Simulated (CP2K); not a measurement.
# A workflow on SnHCl3 (SMILES [Cl][SnH]([Cl])[Cl])

Aim: a geometry optimisation (MNDO), then molecular dynamics (MNDO) of SnHCl3. 

The calculation is run with CP2K 2026.2.

3 further runs of the same task are left out: 2 that didn't finish, 1 set aside as unsound or not needed.

## (1) The system as given

The species is SnHCl3 (5 atoms), meant as a singlet with charge 0. SMILES: `[Cl][SnH]([Cl])[Cl]`. The shape comes from GFN2-xTB, which is rough for such elements, and wasn't checked as a minimum. The run starts from this shape.

Bond lengths: Cl1–Sn2 2.302 Å, Sn2–Cl3 2.303 Å, Sn2–Cl4 2.303 Å, Sn2–H5 1.742 Å. Angles: Cl1–Sn2–Cl3 106.6°, Cl1–Sn2–Cl4 106.6°, Cl3–Sn2–Cl4 106.6°, Cl1–Sn2–H5 112.2°, Cl3–Sn2–H5 112.2°, Cl4–Sn2–H5 112.2°.

## (2) A geometry optimisation at MNDO (run 1)

File molecule.xyz:

```xyz
5

Cl     0.321820    -0.941080     2.010540
Sn     0.149460    -0.009450    -0.087870
Cl    -0.551250     2.164240     0.211150
Cl    -1.565770    -1.111570    -1.159050
H      1.645740    -0.102140    -0.974770
```

File mol.inp:

```
&FORCE_EVAL
  METHOD QUICKSTEP
  &DFT
    CHARGE 0
    MULTIPLICITY 1
    &QS
      METHOD MNDO
      EPS_DEFAULT 1.0E-10
      &SE
        &COULOMB
          CUTOFF [angstrom] 50
          RC_RANGE [angstrom] 0
        &END COULOMB
        &EXCHANGE
          CUTOFF [angstrom] 50
          RC_RANGE [angstrom] 0
        &END EXCHANGE
      &END SE
    &END QS
    &POISSON
      PERIODIC NONE
      POISSON_SOLVER ANALYTIC
    &END POISSON
    &SCF
      SCF_GUESS ATOMIC
      EPS_SCF 1.0E-07
      MAX_SCF 100
      ADDED_MOS 4
      &DIAGONALIZATION
        ALGORITHM STANDARD
      &END DIAGONALIZATION
      &MIXING
        METHOD DIRECT_P_MIXING
        ALPHA 0.4
      &END MIXING
    &END SCF
    # extra output
    &PRINT
      &MOMENTS
        PERIODIC F
        REFERENCE COM
        MAX_MOMENT 1
      &END MOMENTS
      &MULLIKEN OFF
      &END MULLIKEN
      &HIRSHFELD OFF
      &END HIRSHFELD
    &END PRINT
  &END DFT
  &SUBSYS
    # box in angstrom
    &CELL
      ABC [angstrom] 13.2 13.3 13.2
      PERIODIC NONE
    &END CELL
    &TOPOLOGY
      COORD_FILE_NAME molecule.xyz
      COORD_FILE_FORMAT XYZ
      &CENTER_COORDINATES
      &END CENTER_COORDINATES
    &END TOPOLOGY
  &END SUBSYS
&END FORCE_EVAL

# ionic moves
&MOTION
  &GEO_OPT
    OPTIMIZER BFGS
    MAX_ITER 100
    MAX_FORCE 4.5E-04
    RMS_FORCE 3.0E-04
  &END GEO_OPT
  &PRINT
    &TRAJECTORY
      &EACH
        GEO_OPT 1
      &END EACH
    &END TRAJECTORY
    &FORCES ON
      &EACH
        GEO_OPT 1
      &END EACH
    &END FORCES
    &RESTART OFF
    &END RESTART
    &RESTART_HISTORY OFF
    &END RESTART_HISTORY
  &END PRINT
&END MOTION

&GLOBAL
  PROJECT_NAME mol
  RUN_TYPE GEO_OPT
  PRINT_LEVEL LOW
&END GLOBAL
```

Started as:

```bash
$ OMP_NUM_THREADS=1 cp2k.psmp -i mol.inp -o mol.out
```

The log of the run, shortened:

```text
CP2K| version string:                                       CP2K version 2026.2
[...]
 GLOBAL| Method name                                                        CP2K
[...]
 GLOBAL| Run type                                                        GEO_OPT
[...]
                             - Atoms:                                          5
[...]
                             - Spherical basis functions:                     17
[...]
 Number of electrons:                                                         26
[...]
     1 P_Mix/Diag. 0.40E+00    0.0     0.72662154       -40.9550267769 -4.10E+01
[...]
  *** SCF run converged in    21 steps ***
[...]
 ENERGY| Total FORCE_EVAL ( QS ) energy [hartree]            -43.205827829238672
[...]
 OPT| Step number                                                              0
[...]
 OPT| Total energy [hartree]                                      -43.2058278292
[...]
 OPT| Step number                                                              5
[...]
 OPT| Total energy [hartree]                                      -43.2103080782
[...]
 OPT| Step number                                                              6
[...]
 OPT| Total energy [hartree]                                      -43.2103083317
[...]
 ***                    GEOMETRY OPTIMIZATION COMPLETED                      ***
[...]
     1 P_Mix/Diag. 0.40E+00    0.0     0.00000004       -43.2103083317 -4.32E+01
  *** SCF run converged in     1 steps ***
  Core-core repulsion energy [eV]:                           1151.45060913864063
  Core Hamiltonian energy [eV]:                             -1968.80258803372772
  Two-electron integral energy [eV]:                         -716.92061535554524
  Electronic energy [eV]:                                   -2327.26289571150028
  Total energy [eV]:                                        -1175.81228657285965
  Atomic reference energy [eV]:                              1172.74499930499201
  Heat of formation [kcal/mol]:                               -70.73333035902458
[...]
 SE_DIPOLE| Moment [Debye]         -2.47215117       0.15333563       1.46409366
 SE_DIPOLE| Derivative [a.u.]       0.00000000       0.00000000       0.00000000
 ENERGY| Total FORCE_EVAL ( QS ) energy [hartree]            -43.210308331656570
[...]
```

Wall time 1.2 s (1 thread of AMD EPYC 7R43 (Zen 3), shared host); peak memory 0.18 GiB.

Steps, from the record of the run:

```csv
step,energy from the first frame kept (eV),largest force (eV/Å)
1,0.0000,0.6496
2,-0.0206,0.1763
3,-0.0224,0.0695
4,-0.0238,0.0381
5,-0.0239,0.0114
6,-0.0240,0.0009
7,-0.0240,0.0009
```

After the run. Bond lengths: Cl1–Sn2 2.290 Å, Sn2–Cl3 2.290 Å, Sn2–Cl4 2.290 Å, Sn2–H5 1.608 Å. Angles: Cl1–Sn2–Cl3 106.8°, Cl1–Sn2–Cl4 106.8°, Cl3–Sn2–Cl4 106.8°, Cl1–Sn2–H5 112.1°, Cl3–Sn2–H5 112.1°, Cl4–Sn2–H5 112.1°.

## (3) Molecular dynamics at MNDO (NVT dynamics, thermostat NOSE) (run 2)

File molecule.xyz:

```xyz
5

Cl     6.904016     5.185707     8.161422
Sn     6.726871     6.113315     6.075432
Cl     6.035260     8.276095     6.370659
Cl     5.025173     5.015621     5.006593
H      8.108755     6.027586     5.257169
```

File gas.inp:

```
&FORCE_EVAL
   METHOD QUICKSTEP
   &DFT
      CHARGE 0
      MULTIPLICITY 1
      &QS
         METHOD MNDO
         EPS_DEFAULT 1.0E-10
         &SE
            &COULOMB
               CUTOFF [angstrom] 50
               RC_RANGE [angstrom] 0
            &END COULOMB
            &EXCHANGE
               CUTOFF [angstrom] 50
               RC_RANGE [angstrom] 0
            &END EXCHANGE
         &END SE
      &END QS
      &POISSON
         PERIODIC NONE
         POISSON_SOLVER ANALYTIC
      &END POISSON
      &SCF
         SCF_GUESS ATOMIC
         EPS_SCF 1.0E-07
         MAX_SCF 100
         ADDED_MOS 4
         &DIAGONALIZATION
            ALGORITHM STANDARD
         &END DIAGONALIZATION
         &MIXING
            METHOD DIRECT_P_MIXING
            ALPHA 0.4
         &END MIXING
      &END SCF
      &PRINT
         &MOMENTS
            PERIODIC F
            REFERENCE COM
            MAX_MOMENT 1
         &END MOMENTS
         &MULLIKEN OFF
         &END MULLIKEN
         &HIRSHFELD OFF
         &END HIRSHFELD
      &END PRINT
   &END DFT
   &SUBSYS
      &CELL
         ABC [angstrom] 13.1 13.3 13.2
         PERIODIC NONE
      &END CELL
      &TOPOLOGY
         COORD_FILE_NAME molecule.xyz
         COORD_FILE_FORMAT XYZ
         &CENTER_COORDINATES
         &END CENTER_COORDINATES
      &END TOPOLOGY
   &END SUBSYS
&END FORCE_EVAL

&MOTION
   &MD
      ENSEMBLE NVT
      STEPS 30
      TIMESTEP 1
      TEMPERATURE 500
      &THERMOSTAT
         TYPE NOSE
         REGION GLOBAL
         &NOSE
            LENGTH 3
            TIMECON [fs] 50
         &END NOSE
      &END THERMOSTAT
   &END MD
   &PRINT
      &TRAJECTORY
         &EACH
            MD 1
         &END EACH
      &END TRAJECTORY
      &FORCES ON
         &EACH
            MD 1
         &END EACH
      &END FORCES
      &RESTART OFF
      &END RESTART
      &RESTART_HISTORY OFF
      &END RESTART_HISTORY
   &END PRINT
&END MOTION

&GLOBAL
   PROJECT gas
   RUN_TYPE MD
   PRINT_LEVEL LOW
   SEED 4272
&END GLOBAL
```

Started as:

```bash
$ OMP_NUM_THREADS=1 cp2k.psmp -i gas.inp -o gas.out
```

The log of the run, shortened:

```text
CP2K| version string:                                       CP2K version 2026.2
[...]
 GLOBAL| Method name                                                        CP2K
[...]
 GLOBAL| Run type                                                             MD
[...]
                             - Atoms:                                          5
[...]
                             - Spherical basis functions:                     17
[...]
 Number of electrons:                                                         26
[...]
     1 P_Mix/Diag. 0.40E+00    0.0     0.69613107       -40.9265530514 -4.09E+01
[...]
  *** SCF run converged in    21 steps ***
[...]
 ENERGY| Total FORCE_EVAL ( QS ) energy [hartree]            -43.210308331664677
[...]
 MD| Step number                                                               1
[...]
    12 DIIS/Diag.  0.62E-07    0.0     0.00000010       -43.2075755445 -9.24E-14
  *** SCF run converged in    12 steps ***
  Core-core repulsion energy [eV]:                           1147.18508266402432
  Core Hamiltonian energy [eV]:                             -1968.22618600327223
  Two-electron integral energy [eV]:                         -709.39364062517973
  Electronic energy [eV]:                                   -2322.92300631586204
  Total energy [eV]:                                        -1175.73792365183772
  Atomic reference energy [eV]:                              1172.74499930499201
  Heat of formation [kcal/mol]:                               -69.01848052601150
[...]
 SE_DIPOLE| Moment [Debye]         -2.04191010       0.12985149       1.39040371
 SE_DIPOLE| Derivative [a.u.]       0.00002662      -0.00015365      -0.00004134
 ENERGY| Total FORCE_EVAL ( QS ) energy [hartree]            -43.207575544474047
[...]
 MD| Temperature [K]                             425.830369           336.078655
[...]
```

Run time: 1.8 s. Hardware: 1 thread of AMD EPYC 7R43 (Zen 3), shared host; peak memory 0.18 GiB.

The path in brief:

```csv
step,potential energy change (eV),largest force (eV/Å),temperature (K)
0,0.0000,0.0009,500
2,0.0038,0.3709,501
4,0.0142,0.7420,484
6,0.0299,1.1160,453
8,0.0500,1.4913,410
10,0.0732,1.8431,358
12,0.0964,2.1338,305
14,0.1162,2.3380,260
16,0.1311,2.4528,227
18,0.1402,2.4897,209
20,0.1422,2.4610,209
22,0.1362,2.3721,230
24,0.1239,2.2254,268
26,0.1084,2.0187,317
28,0.0914,1.7439,370
30,0.0744,1.3956,426
```

## (4) Outcome

| quantity | value |
| --- | --- |
| run 1, MNDO: total energy at the end | -43.21031 Eh |
| run 1, MNDO: dipole moment | 2.88 D |
| run 1, MNDO: heat of formation | -70.7 kcal/mol |
| run 2, MNDO: potential energy of the last frame | -43.20758 Eh |

**Reading.** The optimisation (run 1, MNDO) took 6 steps. The run spans only 30 fs, so it is not equilibrated: the temperature averages 276 K over its second half, against 500 K at the start, as kinetic energy flows into the vibrations of a start near a minimum.
